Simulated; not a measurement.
# AlSn: vertical and adiabatic energies of changing the electron count from a Python script

The task is vertical and adiabatic energies of changing the electron count, for AlSn.

Computed with an electronic-structure code through its Python package. Level of theory: PBE0/def2-SVP.

## Step 1: The structure

Bond lengths: Al1–Sn2 2.545 Å.

No structure file is read: the coordinates are typed or built in the script.

## Step 2: Script

File run_adiabatic.py:

```python
from dataclasses import dataclass
import warnings

import dft as az
import numpy as np


@dataclass(frozen=True)
class RunConfig:
    basis: str = "def2-SVP"
    functional: str = "PBE0"
    net_charge: int = 1


settings = RunConfig()

GEOMETRY = """
Al    0.00000    0.00000    0.00000
Sn    0.00000    0.00000    2.54500
"""


def main() -> None:
    warnings.simplefilter("ignore", az.DeckWarning)

    mol = az.Crystal.molecule()
    for line in GEOMETRY.strip().splitlines():
        symbol, *xyz = line.split()
        mol = mol.atom(symbol, [float(v) for v in xyz])

    calculation = (
        mol.calculation()
        .basis(gaussian=settings.basis)
        .functional(settings.functional)
        .spin("collinear", total=3)
    )
    symbols = [site.symbol for site in mol.cartesian_sites]
    start = np.array([site.position_ang for site in mol.cartesian_sites], dtype=float)
    rep = calculation.relax(force_tolerance=0.01).run(threads=1, backend="cpu").report
    end = np.array(rep["positions_ang"])

    minimum = az.Crystal.molecule()
    for symbol, place in zip(symbols, end):
        minimum = minimum.atom(symbol, place.tolist())
    ion = (
        minimum.calculation()
        .basis(gaussian=settings.basis)
        .functional(settings.functional)
        .charge(settings.net_charge)
        .spin("collinear", total=2)
    )
    vertical = ion.run(threads=1, backend="cpu").report
    settled = ion.relax(force_tolerance=0.01, max_steps=80).run(threads=1, backend="cpu").report
    print(f"vertical ionisation energy   {vertical['free_energy_ev'] - rep['free_energy_ev']:.3f} eV")
    print(f"adiabatic, no zero point     {settled['free_energy_ev'] - rep['free_energy_ev']:.3f} eV")
    print(f"relaxation energy of the ion {vertical['free_energy_ev'] - settled['free_energy_ev']:.3f} eV")
    ionised = np.array(settled["positions_ang"])
    print("final positions (A) and the move of each atom")
    for symbol, xyz, old in zip(symbols, ionised, end):
        print(f"{symbol:2s} {xyz[0]:10.5f} {xyz[1]:10.5f} {xyz[2]:10.5f}   {np.linalg.norm(xyz - old):7.4f}")


if __name__ == "__main__":
    main()
```

## Step 3: The calls as engine input

The package turns the script's settings into the engine's input (first run):

```yaml
crystal:
  periodic: [false, false, false]
  atoms:
    - { symbol: Al, position_ang: [0.0, 0.0, 0.0] }
    - { symbol: Sn, position_ang: [0.0, 0.0, 2.545] }
basis:
  gaussian:
    orbitals: def2-SVP
hamiltonian:
  xc: pbe0
magnetization:
  spin_polarized: true
  initial_magnetization: 3.0
relax:
  f_tol: 0.01
```

## Step 4: Running it

Command:

```sh
$ python run_adiabatic.py
```

Output:

```text
vertical ionisation energy   7.231 eV
adiabatic, no zero point     7.033 eV
relaxation energy of the ion 0.197 eV
final positions (A) and the move of each atom
Al   -0.00000    0.00000   -0.22668    0.1690
Sn    0.00000   -0.00000    2.77168    0.1690
```

Wall time 29 s (1 thread of Arm Neoverse V2, shared host); peak memory 0.19 GiB.

## Step 5: Inputs of later runs

The engine's inputs for the other runs:

Run 2, against run 1:

```diff
@@ -4,2 +4,2 @@
-    - { symbol: Al, position_ang: [0.0, 0.0, 0.0] }
-    - { symbol: Sn, position_ang: [0.0, 0.0, 2.545] }
+    - { symbol: Al, position_ang: [1.1425350675671615e-13, 1.3024843207659585e-13, -0.0576350376196677] }
+    - { symbol: Sn, position_ang: [-1.1425350675671615e-13, -1.3024843207659585e-13, 2.6026350376196676] }
@@ -13,3 +13,2 @@
-  initial_magnetization: 3.0
-relax:
-  f_tol: 0.01
+  initial_magnetization: 2.0
+total_charge: 1.0
```

Run 3, against run 1:

```diff
@@ -4,2 +4,2 @@
-    - { symbol: Al, position_ang: [0.0, 0.0, 0.0] }
-    - { symbol: Sn, position_ang: [0.0, 0.0, 2.545] }
+    - { symbol: Al, position_ang: [1.1425350675671615e-13, 1.3024843207659585e-13, -0.0576350376196677] }
+    - { symbol: Sn, position_ang: [-1.1425350675671615e-13, -1.3024843207659585e-13, 2.6026350376196676] }
@@ -13 +13,2 @@
-  initial_magnetization: 3.0
+  initial_magnetization: 2.0
+total_charge: 1.0
@@ -15,0 +17 @@
+  max_steps: 80
```

## Step 6: The engine's runs

The 3 runs, in the order started:

```
run   kind of run           system  unpaired or total moment  energy (eV)  <S²>  SCF cycles in all  CPU time (s)
  1    relaxation             AlSn                         3  -12422.0080  3.75                 45           6.2
  2  single point  AlSn, charge +1                         2  -12414.7774  2.01                 86           6.8
  3    relaxation  AlSn, charge +1                         2  -12414.9748  2.01                157            16
```

Totals carry meaning only in balanced differences at one level of theory.

## Step 7: The relaxation of run 1, step by step

The steps of the relaxation:

| step | energy from step 1 (eV) | largest force component (eV/Å) |
| --- | --- | --- |
| 1 | 0.0000 | 0.8162 |
| 2 | -0.0435 | 0.0293 |
| 3 | -0.0435 | 0.0056 |

Step 1 is the start.

Before: Bond lengths: Al1–Sn2 2.545 Å.

After: Bond lengths: Al1–Sn2 2.660 Å.

## Step 8: Path of the relaxation of run 3

The steps of the relaxation:

```
step  energy from step 1 (eV)  largest force component (eV/Å)
   1                   0.0000                          1.4377
   2                  -0.1761                          0.3613
   3                  -0.1935                          0.1414
   4                  -0.1973                          0.0268
   5                  -0.1974                          0.0000
```

Step 1 is the start.

Before: Bond lengths: Al1–Sn2 2.660 Å.

After: Bond lengths: Al1–Sn2 2.998 Å.

## Step 9: Outcome

| quantity | value |
| --- | --- |
| vertical ionisation energy | 7.231 eV |
| adiabatic ionisation energy, no zero point | 7.033 eV |
| runs compared | 3 |

In words: The ionisation energy is a difference of two total energies at the neutral geometry; letting the ion relax lowers it by 0.20 eV. Run 1: After 2 moves the largest shift is 0.058 Å. Run 3: The relaxation took 4 moves; the largest shift is 0.169 Å. Caveats:
- The energies are electronic: no zero-point or thermal terms, and the basis set is short of its limit. The product may relax into another structure. Each relaxation finds its nearest minimum, which needn't be the lowest.
- def2 sets replace the cores of elements past krypton by effective core potentials.
- The run takes the species as open-shell (spin multiplicity 4), which needn't be its ground state.
- Only the spin states typed were run; another state of an ion can lie lower, by up to an eV or two.
- The spin state was assumed, and another may lie lower.
